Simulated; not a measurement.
# YAlRh (Pnma): from the first guess to the electronic structure, part 2 of 4

What volume does YAlRh (Pnma) take, and is it a metal or an insulator at this level? The pressure is brought towards zero step by step, and the electronic structure follows.

DFT r²SCAN, scalar-relativistic, plane waves, PAW (the target; the first runs use scalar-relativistic PBE). Earlier steps stand in the parts before.

**3. First run at r²SCAN**

File input.yaml:

```yaml
crystal:
  lattice:
    - [6.8959010397, 0.0, 0.0]
    - [0.0, 4.2145250047, 0.0]
    - [0.0, 0.0, 7.9827701755]
  atoms:
    - { symbol: "Y", position: [0.5360959056, 0.25, 0.8192247362] }
    - { symbol: "Y", position: [0.4639040944, 0.75, 0.1807752638] }
    - { symbol: "Y", position: [0.9639040944, 0.75, 0.3192247362] }
    - { symbol: "Y", position: [0.0360959056, 0.25, 0.6807752638] }
    - { symbol: Al, position: [0.6377887596, 0.25, 0.4385954334] }
    - { symbol: Al, position: [0.3622112404, 0.75, 0.5614045666] }
    - { symbol: Al, position: [0.8622112404, 0.75, 0.9385954334] }
    - { symbol: Al, position: [0.1377887596, 0.25, 0.0614045666] }
    - { symbol: Rh, position: [0.7674848683, 0.25, 0.1194174364] }
    - { symbol: Rh, position: [0.2325151317, 0.75, 0.8805825636] }
    - { symbol: Rh, position: [0.7325151317, 0.75, 0.6194174364] }
    - { symbol: Rh, position: [0.2674848683, 0.25, 0.3805825636] }
basis:
  ecutwfc: 500
  ecutrho_ratio: 4
kpoints:
  mp_grid: { grid: [6, 8, 4] }
hamiltonian:
  xc: r2scan
scf:
  occupations: { method: gaussian, width: 0.05 }
output:
  forces: true
  stress: true
  eigenvalues: true
relax:
  f_tol: 0.02
  max_steps: 40
  cell: { stress_tol: 0.2, fix: [volume] }
```

Command:

```
> dft run input.yaml --threads 4 --pin off --max-ram 10240MiB --backend cpu --events-out ev --progress --plain --runs-dir out
```

The log of the run:

```text
Warning: RAYON_NUM_THREADS=4 ignored (pool sized by the plan → 4); use --threads N
Engine: dft, aarch64-unknown-linux-gnu
Pseudopotentials: kind: paw
Pseudopotential: Y, paw, valence charge 11, recommended cutoff 500 eV (meta_gga), Y.paw
Pseudopotential: Al, paw, valence charge 3, recommended cutoff 500 eV (meta_gga), Al.paw
Pseudopotential: Rh, paw, valence charge 17, recommended cutoff 500 eV (meta_gga), Rh.paw
Functional definition: r2SCAN
  parameter k0 = 0.174
  parameter k1 = 0.065
  parameter a1 = 4.9479
  exchange = r2scan_x(k0 = k0, k1 = k1, a1 = a1)
  correlation = r2scan_c
Crystal: 12 atoms, lattice volume = 232.003 Å³
Basis set: ecut = 500 eV, 5903 PW (Γ), exchange–correlation on 216×128×240 points (64 copies of the dense FFT grid, shifted against one another)
Bands: 75, of which v1, the nominal top of the filled ones, is band 62 counted from 1 (61 counted from 0)
Symmetry: 8 space group operations
Space group: Pnma (ITA 62), of the structure as read, at distance tolerance 6.1e-5 Å
k-points: 60 of 192
Non-local potential: Y, projectors of the file, l = 0: 3, l = 1: 2, l = 2: 2, l = 3: 1
Non-local potential: Al, projectors of the file, l = 0: 2, l = 1: 2, l = 2: 1
Non-local potential: Rh, projectors of the file, l = 0: 3, l = 1: 2, l = 2: 2, l = 3: 1
PAW form: soft (Blöchl's): semilocal exchange-correlation on the pseudo side does not see the compensation charge
PAW frozen core: Y, regenerated for the run's functional (the file was generated under x = pbe(κ = 0.804, μ = 0.2195149727645171), c = pbe(β = 0.06672455060314922))
PAW frozen core: Al, regenerated for the run's functional (the file was generated under x = pbe(κ = 0.804, μ = 0.2195149727645171), c = pbe(β = 0.06672455060314922))
PAW frozen core: Rh, regenerated for the run's functional (the file was generated under x = pbe(κ = 0.804, μ = 0.2195149727645171), c = pbe(β = 0.06672455060314922))
PAW one-centre angular grid: Y, 590 points (default); XC on 160 Gauss nodes
PAW one-centre angular grid: Al, 302 points (default); XC on 160 Gauss nodes
PAW one-centre angular grid: Rh, 590 points (default); XC on 160 Gauss nodes
Initial density: superposition of atomic densities (neutral atoms: chi_scale 0, normalization atom), corrected by the library's trained network
Initial wavefunctions: pseudopotential atomic-orbital guess
Functional: x = r2scan, c = r2scan; τ floored in thin density (d = 2e-4 eV/Å³)
SCF iter   1: F=—  HF=-43273.025056 eV  |F-HF|=—  |Δ(HF+E_count)|=         —  Δρ=9.93e-3  dr2=4.83e-1  dr2_τ=7.46e-2  ethr=1.77e-3  ⟨swp⟩=6.1  Hψ=17140  notcnv=0  defer=24
preconditioner: auto → Kerker (q_TF=auto, 2.458 Å⁻¹)  [metal: Δε(μ)=0.024 eV  Ē_g=4.903 eV  σ=0.050 eV  W_gap=0.25  n_scr=60 (ndim 8)  ℏωp=18.9 eV  f_vac=0.000  D(μ)=6.50/eV (n_scr^D=42)]
SCF iter   2: F=—  HF=-43273.172553 eV  |F-HF|=—  |Δ(HF+E_count)|=   1.47e-1  Δρ=5.94e-3  dr2=8.21e-2  dr2_τ=1.55e-2  ethr=3.90e-4  ⟨swp⟩=2.4  Hψ=7237  notcnv=0  defer=342
SCF iter   3: F=—  HF=-43273.171849 eV  |F-HF|=—  |Δ(HF+E_count)|=   7.04e-4  Δρ=2.97e-3  dr2=3.87e-2  dr2_τ=4.59e-4  ethr=6.62e-5  ⟨swp⟩=2.2  Hψ=6846  notcnv=0  defer=342
SCF iter   4: F=—  HF=-43273.168270 eV  |F-HF|=—  |Δ(HF+E_count)|=   3.58e-3  Δρ=6.93e-4  dr2=9.60e-4  dr2_τ=7.93e-5  ethr=3.12e-5  ⟨swp⟩=2.0  Hψ=6261  notcnv=0  defer=342
SCF iter   5: F=—  HF=-43273.168610 eV  |F-HF|=—  |Δ(HF+E_count)|=   3.40e-4  Δρ=2.66e-4  dr2=3.78e-4  dr2_τ=1.46e-5  ethr=7.74e-7  ⟨swp⟩=2.0  Hψ=5968  notcnv=0  defer=342
SCF iter   6: F=—  HF=-43273.168663 eV  |F-HF|=—  |Δ(HF+E_count)|=   5.29e-5  Δρ=9.07e-5  dr2=3.49e-5  dr2_τ=1.42e-6  ethr=3.05e-7  ⟨swp⟩=2.0  Hψ=6219  notcnv=0  defer=342
SCF iter   7: F=—  HF=-43273.168916 eV  |F-HF|=—  |Δ(HF+E_count)|=   2.52e-4  Δρ=2.63e-5  dr2=2.48e-6  dr2_τ=3.45e-8  ethr=2.81e-8  ⟨swp⟩=2.0  Hψ=5845  notcnv=0  defer=342
SCF iter   8: F=—  HF=-43273.168917 eV  |F-HF|=—  |Δ(HF+E_count)|=   9.93e-7  Δρ=7.22e-6  dr2=1.05e-7  dr2_τ=9.91e-9  ethr=2.00e-9  ⟨swp⟩=2.0  Hψ=6696  notcnv=0  defer=342
SCF iter   9: F=-43273.168917 eV  HF=-43273.168917 eV  |F-HF|=3.03e-9  |Δ(HF+E_count)|=   2.55e-8  Δρ=1.95e-6  dr2=1.03e-8  dr2_τ=2.22e-10  ethr=8.06e-11  ⟨swp⟩=10.5  Hψ=17223  notcnv=0
SCF 1 converged in 9 iterations: F = -43273.168917 eV  dr2 = 1.03e-8
relax step   1: F+E_penalty+E_count = -43273.16891659 eV  Δ(F+E_penalty+E_count) = +0.000e0 eV  max|allowed force component| = 9.898e-2 eV/Å  Δτ_max = 0.0000 Å  P = -1.589 GPa  Ω = 232.003 Å³  fix = [volume]  reactions: volume -1.589 GPa  (9 SCF iters, dr2 threshold 1.00e-7 eV, accepted)
Basis set: ecut = 500 eV, 5883 PW (Γ), exchange–correlation on 216×128×240 points (64 copies of the dense FFT grid, shifted against one another)
Initial density: handed on by an earlier stage of this run
Initial wavefunctions: those handed on with the density
iter 1 solved again at ethr=7.87e-6 eV; its pass at ethr=3.10e-3 eV (dr2=9.76e-3 eV) is discarded
SCF iter   1: F=—  HF=-43273.096876 eV  |F-HF|=—  |Δ(HF+E_count)|=         —  Δρ=2.03e-3  dr2=9.88e-3  dr2_τ=1.41e-1  ethr=7.87e-6  ⟨swp⟩=2.0  Hψ=21558  notcnv=0
preconditioner: auto → Kerker (q_TF=auto, 2.458 Å⁻¹)  [metal: Δε(μ)=0.013 eV  Ē_g=4.799 eV  σ=0.050 eV  W_gap=0.14  n_scr=60 (ndim 8)  ℏωp=18.9 eV  f_vac=0.000  D(μ)=7.29/eV (n_scr^D=56)]
SCF iter   2: F=—  HF=-43273.168093 eV  |F-HF|=—  |Δ(HF+E_count)|=   7.12e-2  Δρ=1.22e-3  dr2=4.42e-3  dr2_τ=1.48e-4  ethr=7.87e-6  ⟨swp⟩=2.0  Hψ=8772  notcnv=0
SCF iter   3: F=—  HF=-43273.167775 eV  |F-HF|=—  |Δ(HF+E_count)|=   3.18e-4  Δρ=3.31e-4  dr2=4.03e-4  dr2_τ=5.13e-5  ethr=3.57e-6  ⟨swp⟩=2.0  Hψ=6247  notcnv=0
SCF iter   4: F=—  HF=-43273.168071 eV  |F-HF|=—  |Δ(HF+E_count)|=   2.96e-4  Δρ=1.95e-4  dr2=1.32e-4  dr2_τ=1.09e-5  ethr=3.25e-7  ⟨swp⟩=2.0  Hψ=6260  notcnv=0
SCF iter   5: F=—  HF=-43273.168073 eV  |F-HF|=—  |Δ(HF+E_count)|=   1.74e-6  Δρ=1.23e-4  dr2=5.56e-5  dr2_τ=4.67e-6  ethr=1.07e-7  ⟨swp⟩=2.0  Hψ=6158  notcnv=0
SCF iter   6: F=—  HF=-43273.168073 eV  |F-HF|=—  |Δ(HF+E_count)|=   4.51e-7  Δρ=6.70e-5  dr2=1.25e-5  dr2_τ=3.19e-7  ethr=4.49e-8  ⟨swp⟩=1.1  Hψ=4716  notcnv=0
SCF iter   7: F=—  HF=-43273.168074 eV  |F-HF|=—  |Δ(HF+E_count)|=   5.92e-7  Δρ=2.41e-5  dr2=1.31e-6  dr2_τ=3.34e-8  ethr=1.01e-8  ⟨swp⟩=2.0  Hψ=6154  notcnv=0
SCF iter   8: F=-43273.168074 eV  HF=-43273.168074 eV  |F-HF|=2.05e-8  |Δ(HF+E_count)|=   9.80e-8  Δρ=5.98e-6  dr2=1.02e-7  dr2_τ=2.58e-9  ethr=4.94e-10  ⟨swp⟩=5.2  Hψ=15319  notcnv=0
SCF 2 converged in 8 iterations: F = -43273.168074 eV  dr2 = 1.02e-7
relax step   2: F+E_penalty+E_count = -43273.16807390 eV  Δ(F+E_penalty+E_count) = +8.427e-4 eV  max|allowed force component| = 7.699e-2 eV/Å  Δτ_max = 0.0339 Å  P = -1.582 GPa  Ω = 232.003 Å³  energy of the carried Pulay correction = +2.849e-17 eV  fix = [volume]  (8 SCF iters, dr2 threshold 6.12e-7 eV, rejected (line search))
iter 1 solved again at ethr=2.25e-6 eV; its pass at ethr=3.10e-3 eV (dr2=2.79e-3 eV) is discarded
SCF iter   1: F=—  HF=-43273.146206 eV  |F-HF|=—  |Δ(HF+E_count)|=         —  Δρ=1.16e-3  dr2=2.84e-3  dr2_τ=5.20e-2  ethr=2.25e-6  ⟨swp⟩=2.1  Hψ=23574  notcnv=0
preconditioner: auto → Kerker (q_TF=auto, 2.458 Å⁻¹)  [metal: Δε(μ)=0.023 eV  Ē_g=4.794 eV  σ=0.050 eV  W_gap=0.24  n_scr=60 (ndim 8)  ℏωp=18.9 eV  f_vac=0.000  D(μ)=7.30/eV (n_scr^D=56)]
SCF iter   2: F=—  HF=-43273.173982 eV  |F-HF|=—  |Δ(HF+E_count)|=   2.78e-2  Δρ=7.06e-4  dr2=1.35e-3  dr2_τ=4.69e-5  ethr=2.25e-6  ⟨swp⟩=2.0  Hψ=8227  notcnv=0
SCF iter   3: F=—  HF=-43273.173898 eV  |F-HF|=—  |Δ(HF+E_count)|=   8.47e-5  Δρ=2.24e-4  dr2=1.63e-4  dr2_τ=2.33e-5  ethr=1.09e-6  ⟨swp⟩=2.0  Hψ=6187  notcnv=0
SCF iter   4: F=—  HF=-43273.173920 eV  |F-HF|=—  |Δ(HF+E_count)|=   2.21e-5  Δρ=1.57e-4  dr2=8.16e-5  dr2_τ=8.29e-6  ethr=1.31e-7  ⟨swp⟩=2.0  Hψ=6274  notcnv=0
SCF iter   5: F=—  HF=-43273.173910 eV  |F-HF|=—  |Δ(HF+E_count)|=   9.55e-6  Δρ=5.93e-5  dr2=1.38e-5  dr2_τ=8.26e-7  ethr=6.58e-8  ⟨swp⟩=2.0  Hψ=5944  notcnv=0
SCF iter   6: F=—  HF=-43273.173914 eV  |F-HF|=—  |Δ(HF+E_count)|=   3.54e-6  Δρ=2.80e-5  dr2=1.57e-6  dr2_τ=7.60e-8  ethr=1.11e-8  ⟨swp⟩=2.0  Hψ=6304  notcnv=0
SCF iter   7: F=—  HF=-43273.174163 eV  |F-HF|=—  |Δ(HF+E_count)|=   2.49e-4  Δρ=1.05e-5  dr2=2.47e-7  dr2_τ=7.09e-9  ethr=1.26e-9  ⟨swp⟩=2.0  Hψ=6307  notcnv=0
SCF iter   8: F=—  HF=-43273.174163 eV  |F-HF|=—  |Δ(HF+E_count)|=   2.83e-8  Δρ=2.85e-6  dr2=2.34e-8  dr2_τ=7.14e-10  ethr=1.99e-10  ⟨swp⟩=2.0  Hψ=6303  notcnv=0
SCF iter   9: F=-43273.174163 eV  HF=-43273.174163 eV  |F-HF|=7.28e-12  |Δ(HF+E_count)|=   6.16e-9  Δρ=5.21e-7  dr2=6.90e-10  dr2_τ=5.15e-11  ethr=1.55e-12  ⟨swp⟩=3.1  Hψ=18578  notcnv=0
SCF 3 converged in 9 iterations: F = -43273.174163 eV  dr2 = 6.90e-10
relax step   3: F+E_penalty+E_count = -43273.17416327 eV  Δ(F+E_penalty+E_count) = -5.247e-3 eV  max|allowed force component| = 1.766e-2 eV/Å  Δτ_max = 0.0166 Å  P = -1.583 GPa  Ω = 232.003 Å³  energy of the carried Pulay correction = -2.137e-17 eV  fix = [volume]  reactions: volume -1.583 GPa  (9 SCF iters, accepted)
Initial wavefunctions: pseudopotential atomic-orbital guess (no wavefunctions were taken with the density)
iter 1 solved again at ethr=2.00e-7 eV; its pass at ethr=3.10e-3 eV (dr2=2.48e-4 eV) is discarded
SCF iter   1: F=—  HF=-43273.173810 eV  |F-HF|=—  |Δ(HF+E_count)|=         —  Δρ=6.17e-5  dr2=1.57e-7  dr2_τ=2.38e-8  ethr=2.00e-7  ⟨swp⟩=3.2  Hψ=27985  notcnv=0
eigensolver tolerance schedule: the retry pair's looser diagonalisation over-reported the residual by 1580.13 of it (diagonalisation noise at 0.11 of the residual, at the tolerance the schedule requests for it); recorded, not acted on — ethr = c·dr2/N_el stays at c = 1.0e-1
preconditioner: auto → Kerker (q_TF=auto, 2.458 Å⁻¹)  [metal: Δε(μ)=0.018 eV  Ē_g=4.795 eV  σ=0.050 eV  W_gap=0.20  n_scr=60 (ndim 8)  ℏωp=18.9 eV  f_vac=0.000  D(μ)=7.37/eV (n_scr^D=56)]
SCF iter   2: F=—  HF=-43273.174134 eV  |F-HF|=—  |Δ(HF+E_count)|=   3.24e-4  Δρ=3.12e-5  dr2=3.99e-8  dr2_τ=6.22e-7  ethr=1.27e-10  ⟨swp⟩=2.8  Hψ=8443  notcnv=0
SCF iter   3: F=-43273.174163 eV  HF=-43273.174163 eV  |F-HF|=6.90e-9  |Δ(HF+E_count)|=   2.92e-5  Δρ=6.84e-7  dr2=5.01e-10  dr2_τ=6.03e-10  ethr=1.55e-12  ⟨swp⟩=4.8  Hψ=20394  notcnv=0
SCF 4 converged in 3 iterations: F = -43273.174163 eV  dr2 = 5.01e-10
relax step   4: F+E_penalty+E_count = -43273.17416310 eV  Δ(F+E_penalty+E_count) = +1.703e-7 eV  max|allowed force component| = 1.766e-2 eV/Å  Δτ_max = 0.0000 Å  P = -1.583 GPa  Ω = 232.003 Å³  fix = [volume]  reactions: volume -1.583 GPa  stress off target by 1.70e-2 GPa on what of the cell is left free  SCF on the basis re-selected at this cell (its energy is not comparable with the rows above)  (3 SCF iters)
basis re-selected at this cell: Δ(F+E_penalty+E_count) = +1.703e-7 eV, ΔP = -0.000 GPa vs the last step (what re-selecting the basis moved, of the pressure what is left beyond the Pulay correction that the steps carried, after the strain that the cell walked since its last selection, with what the two solves' SCF thresholds leave and, on support functions, any second-order correction that the steps lacked; it is no measure of the basis error at this ecutwfc). This SCF's stress stands 1.70e-2 GPa from its target on what of the cell is left free (relax.cell.stress_tol is 2.00e-1 GPa) and its largest allowed force component is 1.77e-2 eV/Å (relax.f_tol is 2.00e-2 eV/Å): within both
SCF converged after 3 iterations
Free energy (F): -43273.174163 eV
Harris-Foulkes:  -43273.174163 eV  (|F-HF|=6.90e-9)
Internal energy: -43273.164955 eV  (E = F + TS)
E sigma→0 (E₀):  -43273.169559 eV
Entropy (-TS):   -0.009208 eV (-0.767 meV/atom)
Fermi energy:    12.726954 eV
--- Per-component energies (eV) ---
  E_band       = -1287.134942
  E_kinetic    = 3616.275825
  E_local      = -12192.744988  (includes V_loc(G=0)·N_el)
  E_nonlocal   = 1663.783099
  E_hartree    = 4541.369674
  E_xc         = -1691.542778
  E_vxc        = -2280.656517  (∫ρ·V_xc dr)
  E_paw        = -27679.954411  (= ΣΔE_a)
  E_vpaw       = -1318.003677  (= ΣTr[D̂ρ^β])
  E_aug_tail   = 0.002510  (compensation charges beyond the density's cutoff)
  E_vtau       = 141.469443  (kinetic-family band-sum trace: ∫τ·v_τ [+ j·A + Jᵃ·Aᵃ] dr)
  E_ewald      = -11528.017803
  E_core_change = -2.336084  (= ΣΔE_core)
  E_smearing   = -0.009208  (= −TS)
  E_closure    = -0.000000  (closes the sum)
  Σ components = -43273.174163   (vs F -43273.174163, Δ=0.00e0)
--- Forces (eV/Å), atoms counted from 1 ---
  atom   1  Y      0.00134348     0.00000000     0.00977529
  atom   2  Y     -0.00134348    -0.00000000    -0.00977529
  atom   3  Y     -0.00134348    -0.00000000     0.00977529
  atom   4  Y      0.00134348     0.00000000    -0.00977529
  atom   5  Al    -0.01766496    -0.00000000     0.00876913
  atom   6  Al     0.01766496     0.00000000    -0.00876913
  atom   7  Al     0.01766496     0.00000000     0.00876913
  atom   8  Al    -0.01766496     0.00000000    -0.00876913
  atom   9  Rh     0.00156441     0.00000000     0.00570311
  atom  10  Rh    -0.00156441    -0.00000000    -0.00570311
  atom  11  Rh    -0.00156441    -0.00000000     0.00570311
  atom  12  Rh     0.00156441    -0.00000000    -0.00570311
  max |Σ_I F_I| component: 5.20e-18 eV/Å
--- Stress (GPa, compression-positive) ---
       -1.581508       0.000000       0.000000
        0.000000      -1.599818      -0.000000
        0.000000      -0.000000      -1.567253
  P = ⅓ Tr σ = -1.5829 GPa (-15.829 kbar)
--- Band table (eV; the first three rows and the last of 60) ---
  k-point 0: bands = ["-67.5359", "-67.5358", "-67.5358", "-67.5358", "-34.6854", "-34.6831", "-34.6824", "-34.6817", "-34.6564", "-34.6541", "-34.6535", "-34.6528", "-34.6527", "-34.6526", "-34.6516", "-34.6516", "-31.1676", "-31.1420", "-31.1403", "-31.1247", "-10.6938", "-10.6760", "-10.6665", "-10.6295", "-10.5384", "-10.5180", "-10.5029", "-10.4873", "-10.4597", "-10.4324", "-10.3873", "-10.3731", "4.3253", "5.7185", "7.3688", "7.3975", "8.1976", "9.0142", "9.0148", "9.0589", "9.3932", "9.3936", "9.6155", "9.6657", "9.7202", "9.8120", "9.8735", "9.8818", "10.1013", "10.1917", "10.2828", "10.4079", "10.4702", "10.5061", "10.6324", "10.8251", "10.8994", "11.0020", "11.8098", "12.0992", "12.5794", "13.0790", "13.1007", "13.4811", "14.3889", "14.4490", "14.5834", "14.7175", "14.7559", "14.7763", "15.1741", "15.7438", "15.8805", "16.2109", "16.3783"]
  k-point 1: bands = ["-67.5359", "-67.5358", "-67.5358", "-67.5358", "-34.6851", "-34.6837", "-34.6821", "-34.6817", "-34.6558", "-34.6537", "-34.6534", "-34.6530", "-34.6526", "-34.6525", "-34.6525", "-34.6517", "-31.1652", "-31.1501", "-31.1337", "-31.1256", "-10.6885", "-10.6762", "-10.6620", "-10.6368", "-10.5360", "-10.5219", "-10.5011", "-10.4910", "-10.4548", "-10.4358", "-10.3857", "-10.3755", "4.4880", "5.4532", "7.4177", "7.4247", "8.2243", "8.7379", "9.1060", "9.2000", "9.3742", "9.4058", "9.5094", "9.6022", "9.6439", "9.7840", "9.8945", "9.9104", "9.9368", "10.3186", "10.4201", "10.4225", "10.5134", "10.5427", "10.5480", "10.7319", "10.9124", "11.4838", "11.7923", "12.1930", "12.5881", "13.1578", "13.2161", "13.6432", "14.1824", "14.3636", "14.4438", "14.6177", "14.6875", "14.7794", "14.9810", "15.4274", "15.6003", "15.8661", "16.1706"]
  k-point 2: bands = ["-67.5359", "-67.5359", "-67.5358", "-67.5358", "-34.6845", "-34.6845", "-34.6818", "-34.6818", "-34.6542", "-34.6542", "-34.6532", "-34.6532", "-34.6526", "-34.6526", "-34.6525", "-34.6525", "-31.1588", "-31.1588", "-31.1285", "-31.1285", "-10.6793", "-10.6793", "-10.6512", "-10.6512", "-10.5296", "-10.5296", "-10.4971", "-10.4971", "-10.4447", "-10.4447", "-10.3810", "-10.3810", "4.9242", "4.9242", "7.4525", "7.4525", "8.4183", "8.4183", "9.2214", "9.2214", "9.3570", "9.3570", "9.5086", "9.5086", "9.6448", "9.6448", "9.8771", "9.8771", "10.1840", "10.1840", "10.3135", "10.3135", "10.5793", "10.5793", "10.7390", "10.7390", "11.2438", "11.2438", "12.1946", "12.1946", "13.1521", "13.1521", "13.2879", "13.2879", "14.1306", "14.1306", "14.3555", "14.3555", "14.6606", "14.6606", "15.2849", "15.2849", "15.2957", "15.2957", "16.5033"]
  k-point 59: bands = ["-67.5358", "-67.5358", "-67.5358", "-67.5358", "-34.6824", "-34.6824", "-34.6824", "-34.6824", "-34.6571", "-34.6571", "-34.6571", "-34.6571", "-34.6521", "-34.6521", "-34.6521", "-34.6521", "-31.1408", "-31.1408", "-31.1408", "-31.1408", "-10.6586", "-10.6586", "-10.6586", "-10.6586", "-10.5260", "-10.5260", "-10.5260", "-10.5260", "-10.4627", "-10.4627", "-10.4627", "-10.4627", "6.6740", "6.6740", "6.6740", "6.6740", "8.7684", "8.7684", "8.7684", "8.7684", "9.6976", "9.6976", "9.6976", "9.6976", "10.2345", "10.2345", "10.2345", "10.2345", "10.5606", "10.5606", "10.5606", "10.5606", "10.7075", "10.7075", "10.7075", "10.7075", "10.9745", "10.9745", "10.9745", "10.9745", "12.2061", "12.2061", "12.2061", "12.2061", "13.8012", "13.8012", "13.8012", "13.8012", "14.6438", "14.6438", "14.6438", "14.6438", "16.2552", "16.2552", "16.2552"]
--- Relaxed structure (3 steps of the walk, 2 accepted, 1 SCFs on fresh bases) ---
  F+E_penalty+E_count = -43273.17416310 eV   max|allowed force component| = 1.766e-2 eV/Å   (the final SCF, on the basis selected at the relaxed cell)
  cell:  # Å, volume = 232.0028 Å³
    - [6.9050725317518875, 0.0, 0.0]
    - [0.0, 4.215032798687467, 0.0]
    - [0.0, 0.0, 7.971206834183507]
  atoms:
    - { symbol: Y, position: [0.5357317091917448, 0.25, 0.8195934049416879] }
    - { symbol: Y, position: [0.4642682908082551, 0.7499999999999999, 0.18040659505831227] }
    - { symbol: Y, position: [0.9642682908082552, 0.7499999999999999, 0.31959340494168775] }
    - { symbol: Y, position: [0.035731709191744815, 0.25, 0.6804065950583122] }
    - { symbol: Al, position: [0.6358263524905368, 0.25, 0.4397929600443888] }
    - { symbol: Al, position: [0.36417364750946335, 0.7499999999999999, 0.5602070399556114] }
    - { symbol: Al, position: [0.8641736475094631, 0.7499999999999999, 0.9397929600443886] }
    - { symbol: Al, position: [0.13582635249053665, 0.25, 0.06020703995561123] }
    - { symbol: Rh, position: [0.7672364310039917, 0.25, 0.12009960550763088] }
    - { symbol: Rh, position: [0.23276356899600825, 0.7499999999999999, 0.8799003944923692] }
    - { symbol: Rh, position: [0.7327635689960081, 0.7499999999999999, 0.6200996055076309] }
    - { symbol: Rh, position: [0.26723643100399175, 0.25, 0.3799003944923691] }
```

Wall time 3 min (4 threads of Arm Neoverse V1, shared host); peak memory 1.8 GiB.

Relaxation path:

```csv
step,energy from step 1 (meV/atom),largest force component (eV/Å),pressure (GPa),volume (Å³/atom)
1,0.0,0.099,-1.59,19.334
2,0.1,0.077,-1.58,19.334
3,-0.4,0.018,-1.58,19.334
4,-0.4,0.018,-1.58,19.334
```

Step 1 is the start. Step 2 was tried and not accepted. Step 4 repeats the geometry before it on a plane-wave basis chosen anew for the final cell, which leaves the energy as it was.

This gives: volume 19.334 Å³/atom, pressure -1.58 GPa, no gap.

(Continued in part 3 of 4.)
